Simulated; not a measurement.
# Monolayer of SnSe2, 3 atoms, biaxial strain -2.0 %, part 2 of 2

unnamed code, PAW.

### 3 Single point with HSE06

File in.yaml:

```yaml
crystal:
  lattice:
    - [3.725464, 0.000000, 0.000000]
    - [-1.862732, 3.226346, 0.000000]
    - [0.000000, 0.000000, 18.000000]
  atoms:
    - { symbol: Sn, position: [0.000000, 0.000000, 0.500000] }
    - { symbol: Se, position: [0.333333, 0.666667, 0.589639] }
    - { symbol: Se, position: [0.666667, 0.333333, 0.410361] }
kpoints:
  mp_grid: { grid: [6, 6, 1] }
hamiltonian:
  xc: hse06
scf:
  occupations: { method: fermi_dirac, width: 0.01 }
output:
  forces: true
  eigenvalues: true
  populations: true
  eigenstates: { kpoints: [[0, 0, 0]], e_range: [-4.0, 4.0], localisation: true }
```

Output:

```text
Pseudopotentials: kind: paw
Functional definition: HSE06
  parameter a = 0.25
  parameter omega = 0.11/bohr
  exchange = pbe_x - a*pbe_x_sr(omega) + a*exact_x_sr(omega)
  correlation = pbe_c
Crystal: 3 atoms, lattice volume = 216.353 Å³
Basis set: ecut = 420 eV, 4249 PW (Γ), exchange–correlation on 50×50×250 points (8 copies of the dense FFT grid, shifted against one another)
Bands: 28, of which v1, the nominal top of the filled ones, is band 23 counted from 1 (22 counted from 0)
Symmetry: 12 space group operations
Space group: P-3m1 (ITA 164), of the structure as read, at distance tolerance 6.0e-5 Å
k-points: 7 of 36
Non-local potential: Sn, projectors of the file, l = 0: 2, l = 1: 2, l = 2: 2, l = 3: 2
Non-local potential: Se, projectors of the file, l = 0: 2, l = 1: 2, l = 2: 3, l = 3: 1
PAW form: soft (Blöchl's): semilocal exchange-correlation on the pseudo side does not see the compensation charge
PAW frozen core: Sn, regenerated for the run's functional, and the local potential with it (the file was generated under x = pbe(κ = 0.804, μ = 0.2195149727645171), c = pbe(β = 0.06672455060314922))
PAW frozen core: Se, regenerated for the run's functional, and the local potential with it (the file was generated under x = pbe(κ = 0.804, μ = 0.2195149727645171), c = pbe(β = 0.06672455060314922))
PAW one-centre angular grid: Sn, 590 points (default); XC on 64 Gauss nodes
PAW one-centre angular grid: Se, 590 points (default); XC on 64 Gauss nodes
Initial density: superposition of atomic densities (neutral atoms: chi_scale 0, normalization atom), corrected by the library's trained network
Initial wavefunctions: pseudopotential atomic-orbital guess
Functional: x = pbe(κ = 0.804, μ = 0.2195149727645171), c = pbe(β = 0.06672455060314922), warm-up for x = pbe(κ = 0.804, μ = 0.2195149727645171) + 0.25 (exact − pbe) at short range (hse, ω = 0.20786987370883472 Å⁻¹), c = pbe(β = 0.06672455060314922); HSE06 as pw.x's `hse` composes it (authors' and Libxc's form: `xc: wpbeh`)
SCF iter   1: F=—  HF=-16963.272161 eV  |F-HF|=—  |Δ(HF+E_count)|=         —  Δρ=9.57e-4  dr2=2.99e-3  ethr=1.77e-3  ⟨swp⟩=9.7  Hψ=806  notcnv=0
preconditioner: auto → none  [insulator: Δε(μ)=0.728 eV  Ē_g=16.027 eV  σ=0.010 eV  W_gap=1.00  n_scr=42 (ndim 8)  ℏωp=12.9 eV  f_vac=0.640  D(μ)=0.00/eV (n_scr^D=0)]
SCF iter   2: F=—  HF=-16963.273576 eV  |F-HF|=—  |Δ(HF+E_count)|=   1.42e-3  Δρ=5.71e-4  dr2=1.97e-3  ethr=6.51e-6  ⟨swp⟩=6.7  Hψ=742  notcnv=0  defer=6
iter 3 solved again at ethr=3.69e-7 eV; its pass at ethr=4.28e-6 eV (dr2=1.70e-4 eV) is discarded
SCF iter   3: F=—  HF=-16963.273480 eV  |F-HF|=—  |Δ(HF+E_count)|=   9.55e-5  Δρ=3.33e-4  dr2=1.72e-4  ethr=3.69e-7  ⟨swp⟩=4.1  Hψ=948  notcnv=0  defer=3
SCF iter   4: F=-16963.274056 eV  HF=-16963.273955 eV  |F-HF|=1.02e-4  |Δ(HF+E_count)|=   4.74e-4  Δρ=1.25e-4  dr2=1.71e-5  ethr=3.69e-7  ⟨swp⟩=5.9  Hψ=502  notcnv=0  defer=8
SCF 1 stopped early in 4 iterations: F = -16963.274056 eV  dr2 = 1.71e-5
Initial density: handed on by an earlier stage of this run
Initial wavefunctions: those handed on with the density
Functional: x = pbe(κ = 0.804, μ = 0.2195149727645171) + 0.25 (exact − pbe) at short range (hse, ω = 0.20786987370883472 Å⁻¹), c = pbe(β = 0.06672455060314922); HSE06 as pw.x's `hse` composes it (authors' and Libxc's form: `xc: wpbeh`)
Exchange kernel: α = 0.2500, screened, ω = 0.2079 Å⁻¹, Wigner–Seitz truncation, v(0) = 1044.9965 eV·Å³, q-mesh 6×6×1, nearest image of the exchange supercell L = 18.00 Å, pair-density grid 18×18×75, without the augmentation charges, whose exchange is taken in its separable form by FFT convolution over the k-point mesh (sized by the pseudopotential files, 24×24×125 at the most), smooth part of the [...]
Frozen-core exchange: fock
SCF iter   1: F=—  HF=-16970.451141 eV  |F-HF|=—  |Δ(HF+E_count)|=         —  Δρ=3.46e-3  dr2=2.29e-2  ethr=3.72e-7  ⟨swp⟩=15.3  Hψ=1149  notcnv=0
preconditioner: auto → none  [insulator: Δε(μ)=1.362 eV  Ē_g=11.193 eV  σ=0.010 eV  W_gap=1.00  n_scr=42 (ndim 8)  ℏωp=10.1 eV  f_vac=0.639  D(μ)=0.00/eV (n_scr^D=0)]
SCF iter   2: F=—  HF=-16970.440116 eV  |F-HF|=—  |Δ(HF+E_count)|=   1.10e-2  Δρ=1.82e-3  dr2=1.08e-2  ethr=3.72e-7  ⟨swp⟩=8.1  Hψ=863  notcnv=0  defer=7
SCF iter   3: F=—  HF=-16970.438518 eV  |F-HF|=—  |Δ(HF+E_count)|=   1.60e-3  Δρ=8.53e-4  dr2=3.82e-3  ethr=3.72e-7  ⟨swp⟩=8.9  Hψ=878  notcnv=0  defer=4
SCF iter   4: F=—  HF=-16970.449266 eV  |F-HF|=—  |Δ(HF+E_count)|=   1.07e-2  Δρ=7.47e-4  dr2=8.14e-4  ethr=3.72e-7  ⟨swp⟩=6.0  Hψ=809  notcnv=0  defer=2
SCF iter   5: F=—  HF=-16970.449056 eV  |F-HF|=—  |Δ(HF+E_count)|=   2.10e-4  Δρ=2.25e-4  dr2=7.84e-5  ethr=3.72e-7  ⟨swp⟩=5.1  Hψ=585  notcnv=0  defer=2
SCF iter   6: F=—  HF=-16970.449271 eV  |F-HF|=—  |Δ(HF+E_count)|=   2.15e-4  Δρ=8.91e-5  dr2=3.44e-5  ethr=1.18e-7  ⟨swp⟩=5.3  Hψ=516  notcnv=0  defer=5
SCF iter   7: F=-16970.449262 eV  HF=-16970.449262 eV  |F-HF|=8.67e-8  |Δ(HF+E_count)|=   8.76e-6  Δρ=1.08e-5  dr2=1.58e-6  ethr=7.19e-8  ⟨swp⟩=3.7  Hψ=400  notcnv=0
SCF 2 stopped early in 7 iterations: F = -16970.449262 eV  dr2 = 1.58e-6
  Residual-converged pass: ⟨swp⟩=5.0  Hψ=678  notcnv=0  max |occ|·‖R‖ = 6.4e-6 eV (tolerance 6.7e-6 eV)  dr2=1.54e-6  dr2_onsite=3.10e-8  max |Δocc| = 0.0e0
[... from here the SCF cycle lines were not kept, up to the last twenty ...]
hybrid outer 1: dexx = +1.316e-2 eV, tail = 1.46e-4 eV
SCF iter   1: F=—  HF=-16970.449436 eV  |F-HF|=—  |Δ(HF+E_count)|=         —  Δρ=2.71e-5  dr2=1.14e-6  ethr=1.59e-6  ⟨swp⟩=4.1  Hψ=418  notcnv=0
preconditioner: auto → none  [insulator: Δε(μ)=1.372 eV  Ē_g=11.199 eV  σ=0.010 eV  W_gap=1.00  n_scr=42 (ndim 8)  ℏωp=10.1 eV  f_vac=0.641  D(μ)=0.00/eV (n_scr^D=0)]
SCF iter   2: F=—  HF=-16970.449439 eV  |F-HF|=—  |Δ(HF+E_count)|=   2.48e-6  Δρ=1.74e-5  dr2=4.45e-7  ethr=2.30e-9  ⟨swp⟩=4.4  Hψ=727  notcnv=0
SCF iter   3: F=—  HF=-16970.449439 eV  |F-HF|=—  |Δ(HF+E_count)|=   7.76e-8  Δρ=3.81e-6  dr2=1.11e-7  ethr=7.96e-10  ⟨swp⟩=4.6  Hψ=545  notcnv=0  defer=1
SCF iter   4: F=—  HF=-16970.449439 eV  |F-HF|=—  |Δ(HF+E_count)|=   7.21e-7  Δρ=2.50e-6  dr2=1.82e-8  ethr=6.60e-11  ⟨swp⟩=5.0  Hψ=762  notcnv=0  defer=2
SCF iter   5: F=—  HF=-16970.449439 eV  |F-HF|=—  |Δ(HF+E_count)|=   6.82e-9  Δρ=1.44e-6  dr2=3.42e-9  ethr=3.49e-11  ⟨swp⟩=3.4  Hψ=424  notcnv=0  defer=1
SCF iter   6: F=-16970.449439 eV  HF=-16970.449439 eV  |F-HF|=8.29e-10  |Δ(HF+E_count)|=   8.09e-9  Δρ=4.38e-7  dr2=3.63e-10  ethr=4.76e-12  ⟨swp⟩=4.3  Hψ=596  notcnv=0  defer=2
SCF 3 converged in 6 iterations: F = -16970.449439 eV  dr2 = 3.63e-10
  Residual-converged pass: ⟨swp⟩=2.9  Hψ=357  notcnv=0  max |occ|·‖R‖ = 5.3e-7 eV (tolerance 5.4e-7 eV)  dr2=3.63e-10  dr2_onsite=1.69e-9  max |Δocc| = 0.0e0
hybrid outer 2: dexx = +8.980e-7 eV, tail = 4.49e-8 eV, Δε = 2.38e-3 eV (about 9.39e-5 eV left of the loop's levels), ΔF = 9.84e-3 eV/Å (tail 1.75e-3)
SCF iter   1: F=—  HF=-16970.449439 eV  |F-HF|=—  |Δ(HF+E_count)|=         —  Δρ=7.34e-7  dr2=7.83e-10  ethr=4.88e-10  ⟨swp⟩=8.0  Hψ=483  notcnv=0
preconditioner: auto → none  [insulator: Δε(μ)=1.373 eV  Ē_g=11.198 eV  σ=0.010 eV  W_gap=1.00  n_scr=42 (ndim 8)  ℏωp=10.1 eV  f_vac=0.640  D(μ)=0.00/eV (n_scr^D=0)]
SCF iter   2: F=-16970.449439 eV  HF=-16970.449439 eV  |F-HF|=1.16e-10  |Δ(HF+E_count)|=  1.20e-10  Δρ=3.11e-7  dr2=1.63e-10  ethr=1.57e-12  ⟨swp⟩=4.0  Hψ=662  notcnv=0
SCF 4 converged in 2 iterations: F = -16970.449439 eV  dr2 = 1.63e-10
  Residual-converged pass: ⟨swp⟩=2.1  Hψ=297  notcnv=0  max |occ|·‖R‖ = 9.4e-7 eV (tolerance 9.6e-7 eV)  dr2=1.63e-10  dr2_onsite=2.30e-10  max |Δocc| = 0.0e0
hybrid outer 3: dexx = +4.700e-10 eV, tail = 7.97e-10 eV, Δε = 5.04e-5 eV (about 1.34e-5 eV left of the loop's levels), ΔF = 9.98e-5 eV/Å (tail 1.53e-4)
NSCF: frozen V_eff on 1 k-points
hybrid SCF converged: 3 outer / 15 inner (+4 warm-up), last move |dexx| = 4.70e-10 eV, tail = 7.97e-10 eV
Stability not checked: this state was not tested for a lower state beside it, because the functional holds exact exchange (a hybrid, or Hartree-Fock), whose exchange loop this test does not read (fock_operator; see scf.lower_state_search)
Free energy (F): -16970.449439 eV
Harris-Foulkes:  -16970.449439 eV  (|F-HF|=1.16e-10)
Internal energy: -16970.449439 eV  (E = F + TS)
E sigma→0 (E₀):  -16970.449439 eV
Fermi energy:    -0.633797 eV
--- Per-component energies (eV) ---
  E_band       = -1395.929731
  E_kinetic    = 423.405591
  E_local      = -30686.160247  (includes V_loc(G=0)·N_el)
  E_nonlocal   = -1224.312107
  E_hartree    = 15216.757651
  E_xc         = -466.783943
  E_vxc        = -233.101135  (∫ρ·V_xc dr)
  E_exx        = -173.112690  (= α·E_x^exact, valence–valence)
  E_paw        = -7918.594681  (= ΣΔE_a)
  E_vpaw       = 236.949135  (= ΣTr[D̂ρ^β])
  E_aug_tail   = -0.001200  (compensation charges beyond the density's cutoff)
  E_ewald      = 7860.235272
  E_core_change = -1.883087  (= ΣΔE_core)
  E_smearing   = -0.000000  (= −TS)
  E_closure    = -0.000000  (closes the sum)
  Σ components = -16970.449439   (vs F -16970.449439, Δ=-3.64e-12)
--- Forces (eV/Å), atoms counted from 1 ---
  atom   1  Sn     0.00000000    -0.00000000     0.00000000
  atom   2  Se    -0.00000000    -0.00000000    -0.20977807
  atom   3  Se    -0.00000000     0.00000000     0.20977807
  max |Σ_I F_I| component: 9.25e-18 eV/Å
--- Band table (eV; the first three rows and the last of 7) ---
  k-point 0: bands = ["-51.8825", "-51.8825", "-51.8825", "-51.8825", "-51.8697", "-51.8697", "-51.8696", "-51.8696", "-51.8626", "-51.8624", "-24.6987", "-24.6987", "-24.6250", "-24.6190", "-24.6190", "-16.5889", "-15.0421", "-7.7259", "-3.0323", "-1.8090", "-1.8090", "-1.3452", "-1.3452", "1.3012", "2.8184", "4.3746", "4.3746", "4.6572"]
  k-point 1: bands = ["-51.8825", "-51.8824", "-51.8824", "-51.8823", "-51.8697", "-51.8697", "-51.8697", "-51.8696", "-51.8626", "-51.8624", "-24.7141", "-24.6879", "-24.6278", "-24.6167", "-24.6148", "-16.2693", "-14.8075", "-7.7346", "-3.8178", "-2.9613", "-2.5960", "-2.5663", "-1.3239", "1.9125", "3.4734", "4.6635", "4.9902", "5.0485"]
  k-point 2: bands = ["-51.8824", "-51.8824", "-51.8821", "-51.8820", "-51.8698", "-51.8698", "-51.8697", "-51.8697", "-51.8624", "-51.8623", "-24.7488", "-24.6738", "-24.6421", "-24.6043", "-24.5936", "-15.4204", "-14.3311", "-8.3838", "-5.8340", "-4.1621", "-3.4847", "-2.4541", "-1.6172", "0.6750", "3.7195", "4.7257", "5.4773", "5.6803"]
  k-point 6: bands = ["-51.8821", "-51.8821", "-51.8820", "-51.8820", "-51.8698", "-51.8698", "-51.8698", "-51.8697", "-51.8622", "-51.8622", "-24.7203", "-24.7203", "-24.6191", "-24.6191", "-24.5855", "-14.2294", "-14.2294", "-9.2056", "-5.6534", "-5.6534", "-5.2849", "-2.5640", "-2.5640", "1.1386", "4.6231", "4.6231", "6.3550", "7.9476"]
--- Löwdin populations: 3 sites ---
  site symbol       q [e]
     0     Sn     13.2730
     1     Se     16.2903
     2     Se     16.2903
  spilling = 0.003185 (of n_electrons = 46.000000)
```

Run time: 17 s. Hardware: 1 × data-centre GPU with 2 threads, shared host; peak host memory 1.6 GiB.

Top filled level -1.324 eV, lowest empty level 0.049 eV: 1.37 eV apart at a 6×6×1 mesh.

The largest force by HSE06 is 0.21 eV/Å, on Se2: the geometry is not this level's minimum.

Planar mean of the electrostatic potential energy along c, from the vacuum level:

| z (Å) | v (eV) |
| --- | --- |
| 0.00 | 0.00 |
| 0.29 | 0.00 |
| 0.58 | 0.00 |
| 0.86 | 0.00 |
| 1.15 | 0.00 |
| 1.58 | 0.00 |
| 1.87 | 0.00 |
| 2.16 | 0.00 |
| 2.45 | 0.00 |
| 2.74 | 0.00 |
| 3.02 | 0.00 |
| 3.31 | 0.00 |
| 3.60 | 0.00 |
| 3.89 | 0.00 |
| 4.18 | 0.00 |
| 4.61 | -0.01 |
| 4.90 | -0.02 |
| 5.18 | -0.06 |
| 5.47 | -0.13 |
| 5.76 | -0.32 |
| 6.05 | -0.78 |
| 6.34 | -1.89 |
| 6.62 | -4.60 |
| 6.91 | -6.90 |
| 7.20 | -7.86 |
| 7.63 | -8.77 |
| 7.92 | -9.56 |
| 8.21 | -10.21 |
| 8.50 | -9.59 |
| 8.78 | -7.82 |
| 9.07 | -7.18 |
| 9.36 | -8.78 |
| 9.65 | -10.05 |
| 9.94 | -10.01 |
| 10.22 | -9.13 |
| 10.66 | -8.17 |
| 10.94 | -7.47 |
| 11.23 | -5.99 |
| 11.52 | -3.05 |
| 11.81 | -1.21 |
| 12.10 | -0.50 |
| 12.38 | -0.21 |
| 12.67 | -0.09 |
| 12.96 | -0.04 |
| 13.25 | -0.01 |
| 13.68 | 0.00 |
| 13.97 | 0.00 |
| 14.26 | 0.00 |
| 14.54 | 0.00 |
| 14.83 | 0.00 |
| 15.12 | 0.00 |
| 15.41 | 0.00 |
| 15.70 | 0.00 |
| 15.98 | 0.00 |
| 16.27 | 0.00 |
| 16.70 | 0.00 |
| 16.99 | 0.00 |
| 17.28 | 0.00 |
| 17.57 | 0.00 |
| 17.86 | 0.00 |

The top filled level lies 6.30 eV and the lowest empty level 4.92 eV below the vacuum level.

### 4 Single point with r²SCAN

in.yaml, as its differences from that of step 3:

```diff
@@ -12,3 +12,3 @@
 hamiltonian:
-  xc: hse06
+  xc: r2scan
 scf:
```

Output:

```text
[... 1 set-up line as earlier in the session ...]
Functional definition: r2SCAN
  parameter k0 = 0.174
  parameter k1 = 0.065
  parameter a1 = 4.9479
  exchange = r2scan_x(k0 = k0, k1 = k1, a1 = a1)
  correlation = r2scan_c
Crystal: 3 atoms, lattice volume = 216.353 Å³
Basis set: ecut = 500 eV, 5501 PW (Γ), exchange–correlation on 120×120×540 points (64 copies of the dense FFT grid, shifted against one another)
Bands: 28, of which v1, the nominal top of the filled ones, is band 23 counted from 1 (22 counted from 0)
[... 2 set-up lines as earlier in the session ...]
k-points: 7 of 36
[... 3 set-up lines as earlier in the session ...]
PAW frozen core: Sn, regenerated for the run's functional (the file was generated under x = pbe(κ = 0.804, μ = 0.2195149727645171), c = pbe(β = 0.06672455060314922))
PAW frozen core: Se, regenerated for the run's functional (the file was generated under x = pbe(κ = 0.804, μ = 0.2195149727645171), c = pbe(β = 0.06672455060314922))
PAW one-centre angular grid: Sn, 590 points (default); XC on 249 of its mesh's 2787 points in the sphere
PAW one-centre angular grid: Se, 590 points (default); XC on 160 Gauss nodes
[... 2 set-up lines as earlier in the session ...]
Functional: x = r2scan, c = r2scan; τ floored in thin density (d = 2e-4 eV/Å³)
SCF iter   1: F=—  HF=-16996.025401 eV  |F-HF|=—  |Δ(HF+E_count)|=         —  Δρ=3.76e-3  dr2=5.42e-2  dr2_τ=7.94e-3  ethr=1.77e-3  ⟨swp⟩=8.9  Hψ=989  notcnv=0
preconditioner: auto → Resta (q_TF=auto, 2.108 Å⁻¹)  ε∞=1.9  [insulator: Δε(μ)=1.050 eV  Ē_g=10.527 eV  σ=0.010 eV  W_gap=1.00  n_scr=42 (ndim 8)  ℏωp=10.1 eV  f_vac=0.639  D(μ)=0.00/eV (n_scr^D=0)  ε∞_Penn≈1.9  vacuum switching on, ρ_ref=8.0e-3 e/Å³]
SCF iter   2: F=—  HF=-16996.044779 eV  |F-HF|=—  |Δ(HF+E_count)|=   1.94e-2  Δρ=1.60e-3  dr2=3.69e-3  dr2_τ=2.87e-4  ethr=1.18e-4  ⟨swp⟩=4.0  Hψ=460  notcnv=0  defer=7
SCF iter   3: F=—  HF=-16996.045685 eV  |F-HF|=—  |Δ(HF+E_count)|=   9.05e-4  Δρ=8.33e-4  dr2=9.47e-4  dr2_τ=1.64e-5  ethr=8.02e-6  ⟨swp⟩=2.6  Hψ=271  notcnv=0  defer=7
SCF iter   4: F=—  HF=-16996.046180 eV  |F-HF|=—  |Δ(HF+E_count)|=   4.95e-4  Δρ=1.10e-4  dr2=3.84e-5  dr2_τ=6.58e-7  ethr=2.06e-6  ⟨swp⟩=3.0  Hψ=285  notcnv=0  defer=7
SCF iter   5: F=—  HF=-16996.046337 eV  |F-HF|=—  |Δ(HF+E_count)|=   1.57e-4  Δρ=3.18e-5  dr2=1.40e-6  dr2_τ=3.25e-8  ethr=8.34e-8  ⟨swp⟩=2.0  Hψ=282  notcnv=0  defer=7
SCF iter   6: F=—  HF=-16996.046338 eV  |F-HF|=—  |Δ(HF+E_count)|=   1.12e-6  Δρ=7.43e-6  dr2=1.77e-7  dr2_τ=4.72e-9  ethr=3.05e-9  ⟨swp⟩=3.1  Hψ=397  notcnv=0  defer=7
SCF iter   7: F=-16996.046338 eV  HF=-16996.046338 eV  |F-HF|=9.44e-9  |Δ(HF+E_count)|=   8.88e-9  Δρ=2.12e-6  dr2=8.89e-9  dr2_τ=1.80e-10  ethr=2.17e-10  ⟨swp⟩=11.3  Hψ=852  notcnv=0
SCF 1 converged in 7 iterations: F = -16996.046338 eV  dr2 = 8.89e-9
NSCF: frozen V_eff on 1 k-points
SCF converged after 7 iterations
Free energy (F): -16996.046338 eV
Harris-Foulkes:  -16996.046338 eV  (|F-HF|=9.44e-9)
Internal energy: -16996.046338 eV  (E = F + TS)
E sigma→0 (E₀):  -16996.046338 eV
Fermi energy:    -0.595224 eV
--- Per-component energies (eV) ---
  E_band       = -1306.685594
  E_kinetic    = 425.988574
  E_local      = -30690.573514  (includes V_loc(G=0)·N_el)
  E_nonlocal   = -1222.066178
  E_hartree    = 15218.232821
  E_xc         = -570.017650
  E_vxc        = -314.666589  (∫ρ·V_xc dr)
  E_paw        = -8015.051020  (= ΣΔE_a)
  E_vpaw       = 41.148669  (= ΣTr[D̂ρ^β])
  E_aug_tail   = -0.000423  (compensation charges beyond the density's cutoff)
  E_vtau       = 17.015846  (kinetic-family band-sum trace: ∫τ·v_τ [+ j·A + Jᵃ·Aᵃ] dr)
  E_ewald      = 7860.235272
  E_core_change = -2.794221  (= ΣΔE_core)
  E_smearing   = -0.000000  (= −TS)
  E_closure    = -0.000000  (closes the sum)
  Σ components = -16996.046338   (vs F -16996.046338, Δ=0.00e0)
--- Forces (eV/Å), atoms counted from 1 ---
  atom   1  Sn     0.00000000     0.00000000     0.00000000
  atom   2  Se     0.00000000    -0.00000000    -0.06702530
  atom   3  Se     0.00000000     0.00000000     0.06702530
  max |Σ_I F_I| component: 4.63e-18 eV/Å
--- Band table (eV; the first three rows and the last of 7) ---
  k-point 0: bands = ["-48.6521", "-48.6521", "-48.6520", "-48.6520", "-48.6410", "-48.6410", "-48.6406", "-48.6406", "-48.6346", "-48.6344", "-23.1105", "-23.1105", "-23.0508", "-23.0403", "-23.0403", "-15.5392", "-14.0895", "-7.1028", "-2.6863", "-1.5434", "-1.5434", "-1.1288", "-1.1288", "1.1783", "2.7873", "4.0951", "4.0951", "4.8722"]
  k-point 1: bands = ["-48.6521", "-48.6520", "-48.6518", "-48.6518", "-48.6410", "-48.6410", "-48.6407", "-48.6407", "-48.6344", "-48.6343", "-23.1242", "-23.0970", "-23.0512", "-23.0406", "-23.0403", "-15.2380", "-13.8658", "-7.1212", "-3.4290", "-2.6162", "-2.2927", "-2.2586", "-1.1066", "1.6808", "3.4191", "4.5478", "4.6739", "5.3166"]
  k-point 2: bands = ["-48.6521", "-48.6520", "-48.6514", "-48.6513", "-48.6411", "-48.6410", "-48.6409", "-48.6407", "-48.6342", "-48.6341", "-23.1579", "-23.0780", "-23.0676", "-23.0320", "-23.0191", "-14.4407", "-13.4130", "-7.7407", "-5.2993", "-3.7403", "-3.1227", "-2.1468", "-1.3780", "0.5064", "3.6268", "4.6343", "5.1463", "5.5585"]
  k-point 6: bands = ["-48.6516", "-48.6515", "-48.6515", "-48.6515", "-48.6412", "-48.6410", "-48.6410", "-48.6407", "-48.6339", "-48.6339", "-23.1263", "-23.1263", "-23.0467", "-23.0467", "-23.0109", "-13.3218", "-13.3218", "-8.5190", "-5.1261", "-5.1261", "-4.7979", "-2.2531", "-2.2531", "0.9131", "4.4438", "4.4438", "6.0777", "7.9021"]
--- Löwdin populations: 3 sites ---
  site symbol       q [e]
     0     Sn     13.2645
     1     Se     16.2958
     2     Se     16.2958
  spilling = 0.003128 (of n_electrons = 46.000000)
```

Run time: 5.5 s. Hardware: 1 × data-centre GPU with 2 threads, shared host; peak host memory 1.5 GiB.

Spacing of the frontier levels at a 6×6×1 mesh: 1.02 eV (-1.107 to -0.091 eV).

Forces by r²SCAN reach 0.07 eV/Å at most on these atoms (on Se2).

The top filled level lies 6.08 eV and the lowest empty level 5.06 eV below the vacuum level.

### 5 Results

The summary covers parts 1 to 2.

| level | time | k points | top filled to lowest empty (eV) | top filled below vacuum (eV) | energy (eV/atom) |
| --- | --- | --- | --- | --- | --- |
| PBEsol, relaxation | 11 s (GPU) | 9×9×1 | 0.70 | 5.76 | -5599.7114 |
| HSE06 | 17 s (GPU) | 6×6×1 | 1.37 | 6.30 | -5656.8165 |
| r²SCAN | 5.5 s (GPU) | 6×6×1 | 1.02 | 6.08 | -5665.3488 |

```
     quantity                             value
   relaxation  2 recorded steps, 0.01 eV gained
largest shift     0.03 Å (Se3 and others alike)
```

The relaxation lowers the energy by 0.01 eV; the largest shift is 0.03 Å (Se3 and others alike). At the same k points, r²SCAN gives a spacing 0.36 eV smaller than the 1.37 eV of HSE06. The relaxation ran on other k points, so part of any difference from the later rows can come from the mesh. The price of HSE06 is about 3.1 times the time of r²SCAN here. No spin–orbit coupling is included; with elements this heavy it would shift the edges.
